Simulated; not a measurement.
# B2ClH3, SMILES BBCl: the interaction energy of a dimer with the counterpoise correction

With the program, Python API.

The cells in order, each with its output:

```python
import dft as az
```

```python
FIRST = [
    ("B", (-0.2671, 0.0079, -0.8185)),
    ("B", (0.4023, -0.0696, 0.6549)),
    ("Cl", (-0.6322, 0.1269, 2.1745)),
    ("H", (0.4046, -0.0598, -1.8148)),
    ("H", (-1.4733, 0.2541, -0.9281)),
    ("H", (1.5657, -0.2594, 0.7321)),
]
SECOND = [
    ("B", (-0.8858, -3.2592, -5.5468)),
    ("B", (-0.5733, -3.5561, -3.985)),
    ("Cl", (0.4255, -2.3695, -2.9788)),
    ("H", (-1.4843, -4.0518, -6.2264)),
    ("H", (-0.4061, -2.255, -6.0845)),
    ("H", (-1.004, -4.5464, -3.5062)),
]
```

```python
def energy(atoms, ghosts=()):
    molecule = az.Crystal.molecule()
    for symbol, xyz in atoms:
        molecule = molecule.atom(symbol, xyz)
    calc = (
        molecule.calculation()
        .basis(gaussian="def2-SVPD")
        .correlation("mp2")
    )
    deck = calc.input()
    if ghosts:
        deck = deck.set(az.key.basis.gaussian.ghost_atoms, [{"symbol": s, "position_ang": list(xyz)} for s, xyz in ghosts])
    return az.Session.from_dict(deck).plan().execute().report["free_energy_ev"]
```

```python
# ghost atoms carry the functions of the partner
both = energy(FIRST + SECOND)
alone = energy(FIRST) + energy(SECOND)
ghosted = energy(FIRST, SECOND) + energy(SECOND, FIRST)
print(f"dimer {both:.6f} eV")
print(f"interaction, uncorrected   {23.060548 * (both - alone):8.3f} kcal/mol")
print(f"interaction, counterpoise  {23.060548 * (both - ghosted):8.3f} kcal/mol")
print(f"basis-set superposition    {23.060548 * (alone - ghosted):8.3f} kcal/mol")
```

    dimer -27794.896676 eV
    interaction, uncorrected     -0.970 kcal/mol
    interaction, counterpoise     0.823 kcal/mol
    basis-set superposition       1.794 kcal/mol

Uncorrected it is -0.970 kcal/mol, with the counterpoise correction 0.823 kcal/mol; the difference, 1.793 kcal/mol, is the superposition error. The sign changes with the correction, so this basis doesn't settle it.

Total energies depend on the basis set; only differences at equal settings carry meaning. The dimer is a generated trial pose of unrelaxed monomers, not a minimum, so the figure is no binding energy, and the basis set is small. 

Time and hardware: 6 timed runs behind this (inputs of 6 to 12 atoms) needed 0.91 to 19 s of wall time each (median 4.7 s), on one thread of Arm Neoverse V2. The machines were shared, and the program was a development build.
